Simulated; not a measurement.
# NiPt: the cost of one run

Program: an electronic-structure code. Level of theory: DFT PBE, scalar-relativistic, plane waves, PAW. These are calculated values, not measurements.

### Step 1. Starting point

The structure is cubic, space group F-43m (No. 216). Conventional cell: a = 4.681 Å, b = 4.681 Å, c = 4.681 Å, α = 90.00°, β = 90.00°, γ = 90.00°. Ni (site symmetry -43m) is surrounded by 4 Pt at 2.03 Å. Around Pt (site symmetry -43m) lie 4 Ni at 2.03 Å.

As a file:

```
CELL_PARAMETERS angstrom
0.00000 2.34028 2.34028
2.34028 0.00000 2.34028
2.34028 2.34028 0.00000
ATOMIC_POSITIONS crystal
Ni 0.25000 0.25000 0.25000
Pt 0.00000 0.00000 0.00000
```

A structure generator made this guess: random cell by space group and Wyckoff sites (F-43m, No. 216). Its size is a rough estimate.

### Step 2. A first look at the guess

File input.yaml:

```yaml
crystal:
  lattice:
    - [0.0, 2.34028086, 2.34028086]
    - [2.34028086, 0.0, 2.34028086]
    - [2.34028086, 2.34028086, 0.0]
  atoms:
    - { symbol: Ni, position: [0.25, 0.25, 0.25], spin: 2.0 }
    - { symbol: Pt, position: [0.0, 0.0, 0.0] }
basis:
  ecutwfc: 420
kpoints:
  mp_grid: { grid: [6, 6, 6] }
hamiltonian:
  xc: pbe
scf:
  occupations: { method: gaussian, width: 0.1 }
  lower_state_search: "off"
output:
  forces: true
  stress: true
  eigenvalues: true
  populations: true
magnetization:
  spin_polarized: true
```

Launch:

```console
$ dft run input.yaml --threads 1 --pin off --max-ram 2560MiB --backend cpu --events-out ev --progress --plain --runs-dir out
```

Q: Estimate wall time and peak memory on 1 thread of Intel Xeon Platinum 8259CL at 2.50GHz (Skylake/Cascade Lake), shared host.

About 3.7 s, with a peak of 0.36 GiB.
